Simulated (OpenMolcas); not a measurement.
# Nd³⁺ with 4 ligands (fluoride): CASSCF levels and susceptibility

Which state of Nd³⁺ lies lowest among these ligands, how large is the field, and what χT follows?

Method: state-averaged CASSCF, spin-orbit coupling by RASSI with atomic mean-field integrals. Code: OpenMolcas 26.06.

## (1) The atom as given

* Species: Nd³⁺ (neodymium, Z = 60, 57 electrons)
* Basis: ANO-RCC-VDZP [7s6p4d2f1g], 124 functions with the ligands
* Scalar Hamiltonian: DKH2, point nucleus
* Inactive shells: 1s 2s 2p 3s 3p 3d 4s 4p 4d 5s 5p of the metal, and all ligand shells
* Active space: 3 electrons in 7 orbitals (4f)
* Some configurations of this space: 4f³
* Orbitals: optimised for the highest spin of each parity, averaged over all roots

Outer shells as boxes (Hund's rule):

4f3
```
4f [↑ ][↑ ][↑ ][  ][  ][  ][  ]
```

Nd³⁺ is taken with 4 ligands (fluoride) in tetrahedron coordination (Td) at 2.24 Å. A charge of +0.25 e stands 2.6 Å behind each ligand. Ligand basis ANO-RCC-VDZP. The distances are assumed, not relaxed.

```xyz
5

Nd    0.0000    0.0000    0.0000
F     1.2933    1.2933    1.2933
F     1.2933   -1.2933   -1.2933
F    -1.2933    1.2933   -1.2933
F    -1.2933   -1.2933    1.2933
```

The work runs as a chain of OpenMolcas steps in one folder; each step below is one input file. Labels, J, g values, rates, χT and fits are worked out afterwards by a script from the matrices that RASSI stores.

## (2) GATEWAY and SEWARD: basis and integrals

The input, a.inp:

```
&GATEWAY
Coord
5

Nd 0.0 0.0 0.0
F 1.293265 1.293265 1.293265
F 1.293265 -1.293265 -1.293265
F -1.293265 1.293265 -1.293265
F -1.293265 -1.293265 1.293265
Basis=Nd.ANO-RCC-VDZP,F.ANO-RCC-VDZP
Group=NoSym
NoMove
AngMom=0.0 0.0 0.0
AMFI
RICD
XField
4 Angstrom 0
2.794376 2.794376 2.794376 0.250000
2.794376 -2.794376 -2.794376 0.250000
-2.794376 2.794376 -2.794376 0.250000
-2.794376 -2.794376 2.794376 0.250000
&SEWARD
```

On the command line:

```bash
> OMP_NUM_THREADS=1 MOLCAS_MEM=2457 MOLCAS_PROJECT=a pymolcas a.inp > a.log
```

The log of the run:

```text
Basis set label: ND.ANO-RCC...7S6P4D2F1G.

      Electronic valence basis set:
      ------------------
      Associated Effective Charge  60.000000 au
      Associated Actual Charge     60.000000 au
      Nuclear Model: Point charge

      Shell  nPrim  nBasis  Cartesian Spherical Contaminant
         s      25       7        X
         p      22       6        X
         d      15       4                 X
         f      11       2                 X
         g       4       1                 X
                  Relativistic Douglas-Kroll-Hess integrals:
                    - DKH order of Hamiltonian: 2
                    - DKH order of Properties : 0
                  Atomic mean-field integrals
```

## (3) Reference wave functions, quartets, 35 roots

The input, a.inp:

```
&RASSCF
FileOrb=start.orb
Symmetry=1
Spin=4
nActEl=3 0 0
Inactive=47
Ras2=7
CIRoot=35 35 1
SDav=35
CIMx=300
Iter=150 100
PrWF=0.3
OrbListing=Nothing
MaxOrb=0
LevShft=1.0
>>> COPY $Project.JobIph JOB001
```

On the command line:

```bash
> OMP_NUM_THREADS=1 MOLCAS_MEM=2457 MOLCAS_PROJECT=a pymolcas a.inp > a.log
```

start.orb holds start orbitals that the driver prepared beforehand, or those of the step before.

The log of the run:

```text
Wave function specifications:
      -----------------------------

      Number of closed shell electrons          94
      Number of electrons in active shells       3
      Max number of holes in RAS1 space          0
      Max nr of electrons in RAS3 space          0
      Number of inactive orbitals               47
      Number of active orbitals                  7
      Number of secondary orbitals              70
      Spin quantum number                      1.5
      State symmetry                             1
Orbital specifications:
      -----------------------

      Symmetry species                           1
                                                 a
      Frozen orbitals                            0
      Inactive orbitals                         47
      Active orbitals                            7
      RAS1 orbitals                              0
      RAS2 orbitals                              7
      RAS3 orbitals                              0
      Secondary orbitals                        70
      Deleted orbitals                           0
      Number of basis functions                124
      Number of CSFs                            35
      Number of root(s) required                35
      Iter CI   SX   CI       RASSCF       Energy    max ROT     max BLB   max BLB  Level Ln srch  Step   QN
          iter iter root      energy       change     param      element    value   shift minimum  type update
 Nr of preliminary CI iterations:   1
      Total energies have been shifted. Add               -10000.00 au
        1   1    9    0   -14.11158101    0.00E+00   5.41E-02   40 108 1 -3.05E-01*  0.81   0.00    SX    NO
        2   1    9    0   -14.71998137   -6.08E-01*  1.63E-02   37  55 1  5.60E-02*  0.95   0.00    SX    NO
        3   1    9    0   -14.76998376   -5.00E-02*  9.17E-03   29  89 1  3.84E-02*  0.96   0.00    SX    NO
        4   1    9    0   -14.78492737   -1.49E-02*  5.72E-03   37  55 1  2.01E-02*  0.97   0.00    SX    NO
        5   1    8    0   -14.79045747   -5.53E-03*  7.82E-03   37  55 1  1.25E-02*  0.97   2.50    LS   YES
        6   1    8    0   -14.79376648   -3.31E-03*  2.28E-03   27  79 1 -5.69E-03*  0.98   1.16    QN   YES
        7   1    7    0   -14.79409353   -3.27E-04*  1.28E-03   27  79 1 -3.30E-03*  0.98   1.57    LS   YES
        8   1    8    0   -14.79414277   -4.92E-05* -7.13E-04   29  89 1 -2.85E-03*  0.98   1.01    QN   YES
        9   1    7    0   -14.79419046   -4.77E-05* -3.46E-04   26  78 1 -5.02E-04*  0.97   1.49    LS   YES
       10   1    7    0   -14.79419617   -5.71E-06* -1.84E-04   44 116 1  7.99E-04*  0.97   1.00    QN   YES
       11   1    6    0   -14.79420025   -4.08E-06* -1.98E-04   44 116 1  3.51E-04*  0.97   2.08    LS   YES
       12   1    6    0   -14.79420179   -1.55E-06* -5.12E-05   19  80 1 -3.68E-04*  0.97   1.05    QN   YES
       13   1    6    0   -14.79420232   -5.29E-07* -4.26E-05   19  80 1 -1.06E-04*  0.97   1.83    LS   YES
       14   1    6    0   -14.79420246   -1.38E-07*  5.12E-05   16  86 1 -1.68E-04*  0.97   1.00    QN   YES
       15   1    5    0   -14.79420256   -9.69E-08*  2.63E-05   16  86 1 -4.50E-05   0.97   1.39    QN   YES
       16   1    5    0   -14.79420258   -2.15E-08* -9.77E-06   32  85 1 -1.18E-05   0.97   1.31    QN   YES
       17   1    4    0   -14.79420258   -5.87E-09  -3.85E-06   16  86 1  9.30E-06   0.97   1.10    QN   YES
      Convergence after 17 iterations
       18   1    4    0   -14.79420258   -7.77E-10  -3.85E-06   27  79 1 -2.65E-06   0.97   1.10    QN   YES
      Natural orbitals and occupation numbers for root  1
      sym 1:   0.828073   0.000000   0.171927   0.171927   0.828073   0.828073   0.171927
      Natural orbitals and occupation numbers for root  2
      sym 1:   0.434926   0.195642   0.499860   0.499860   0.434926   0.434925   0.499860
      Natural orbitals and occupation numbers for root  3
      sym 1:   0.339510   0.043944   0.936752   0.059027   0.335565   0.649856   0.635346
::    RASSCF root number  1 Total energy: -10014.86072476
::    RASSCF root number  2 Total energy: -10014.86071292
::    RASSCF root number  3 Total energy: -10014.86052010
::    RASSCF root number  4 Total energy: -10014.86052010
::    RASSCF root number  5 Total energy: -10014.86052010
::    RASSCF root number  6 Total energy: -10014.86051407
::    RASSCF root number  7 Total energy: -10014.86051407
::    RASSCF root number  8 Total energy: -10014.86051407
::    RASSCF root number  9 Total energy: -10014.85904406
::    RASSCF root number 10 Total energy: -10014.85904406
::    RASSCF root number 11 Total energy: -10014.85891138
::    RASSCF root number 12 Total energy: -10014.85891138
::    RASSCF root number 13 Total energy: -10014.85891138
::    RASSCF root number 14 Total energy: -10014.79544555
::    RASSCF root number 15 Total energy: -10014.79424652
::    RASSCF root number 16 Total energy: -10014.79413263
::    RASSCF root number 17 Total energy: -10014.79413263
::    RASSCF root number 18 Total energy: -10014.79413263
::    RASSCF root number 19 Total energy: -10014.79389278
::    RASSCF root number 20 Total energy: -10014.79389278
::    RASSCF root number 21 Total energy: -10014.79389278
::    RASSCF root number 22 Total energy: -10014.75746087
::    RASSCF root number 23 Total energy: -10014.75738362
::    RASSCF root number 24 Total energy: -10014.75738362
::    RASSCF root number 25 Total energy: -10014.75738362
::    RASSCF root number 26 Total energy: -10014.75736311
::    RASSCF root number 27 Total energy: -10014.75736311
::    RASSCF root number 28 Total energy: -10014.75505451
::    RASSCF root number 29 Total energy: -10014.75505451
::    RASSCF root number 30 Total energy: -10014.75505451
```

## (4) CASSCF: doublets, 112 roots

The input, a.inp:

```
&RASSCF
FileOrb=start.orb
Symmetry=1
Spin=2
nActEl=3 0 0
Inactive=47
Ras2=7
CIRoot=112 112 1
SDav=112
CIMx=300
Iter=150 100
PrWF=0.3
OrbListing=Nothing
MaxOrb=0
CIOnly
LevShft=1.0
>>> COPY $Project.JobIph JOB002
```

On the command line:

```bash
> OMP_NUM_THREADS=1 MOLCAS_MEM=2457 MOLCAS_PROJECT=a pymolcas a.inp > a.log
```

The log of the run:

```text
Wave function specifications:
      -----------------------------

      Number of closed shell electrons          94
      Number of electrons in active shells       3
      Max number of holes in RAS1 space          0
      Max nr of electrons in RAS3 space          0
      Number of inactive orbitals               47
      Number of active orbitals                  7
      Number of secondary orbitals              70
      Spin quantum number                      0.5
      State symmetry                             1
Orbital specifications:
      -----------------------

      Symmetry species                           1
                                                 a
      Frozen orbitals                            0
      Inactive orbitals                         47
      Active orbitals                            7
      RAS1 orbitals                              0
      RAS2 orbitals                              7
      RAS3 orbitals                              0
      Secondary orbitals                        70
      Deleted orbitals                           0
      Number of basis functions                124
      Number of CSFs                           112
      Number of root(s) required               112
      Iter CI   SX   CI       RASSCF       Energy    max ROT     max BLB   max BLB  Level Ln srch  Step   QN
          iter iter root      energy       change     param      element    value   shift minimum  type update
 Nr of preliminary CI iterations:   1
        1   1    0    0-10014.69477355    0.00E+00   0.00E+00   49  61 1 -8.13E-03*  0.00   0.00    SX    NO
      Natural orbitals and occupation numbers for root  1
      sym 1:   0.434726   0.369812   0.416402   0.466879   0.421112   0.462834   0.428236
      Natural orbitals and occupation numbers for root  2
      sym 1:   0.466148   0.369498   0.462385   0.427191   0.434116   0.422775   0.417887
      Natural orbitals and occupation numbers for root  3
      sym 1:   0.414307   0.369512   0.464286   0.460214   0.420280   0.430401   0.441002
::    RASSCF root number  1 Total energy: -10014.79562638
::    RASSCF root number  2 Total energy: -10014.79562638
::    RASSCF root number  3 Total energy: -10014.79562638
::    RASSCF root number  4 Total energy: -10014.79548881
::    RASSCF root number  5 Total energy: -10014.79548881
::    RASSCF root number  6 Total energy: -10014.79503043
::    RASSCF root number  7 Total energy: -10014.79503043
::    RASSCF root number  8 Total energy: -10014.79503043
::    RASSCF root number  9 Total energy: -10014.79477942
::    RASSCF root number 10 Total energy: -10014.79477942
::    RASSCF root number 11 Total energy: -10014.79477942
::    RASSCF root number 12 Total energy: -10014.77414357
::    RASSCF root number 13 Total energy: -10014.77414357
::    RASSCF root number 14 Total energy: -10014.77414357
::    RASSCF root number 15 Total energy: -10014.77385604
::    RASSCF root number 16 Total energy: -10014.77385604
::    RASSCF root number 17 Total energy: -10014.77370290
::    RASSCF root number 18 Total energy: -10014.77370290
::    RASSCF root number 19 Total energy: -10014.77370290
::    RASSCF root number 20 Total energy: -10014.77356613
::    RASSCF root number 21 Total energy: -10014.76287470
::    RASSCF root number 22 Total energy: -10014.76287470
::    RASSCF root number 23 Total energy: -10014.76287470
::    RASSCF root number 24 Total energy: -10014.76260961
::    RASSCF root number 25 Total energy: -10014.76260961
::    RASSCF root number 26 Total energy: -10014.76249398
::    RASSCF root number 27 Total energy: -10014.76249398
::    RASSCF root number 28 Total energy: -10014.76249398
::    RASSCF root number 29 Total energy: -10014.76233305
::    RASSCF root number 30 Total energy: -10014.76154908
```

CIOnly: the orbitals of an earlier block are kept, and only the CI is solved.

[end of part 1 of 2]

Cost: the OpenMolcas run behind this (5 atoms in its input) needed 53 s of wall time on one thread of Arm Neoverse V1. The host was shared with other jobs.
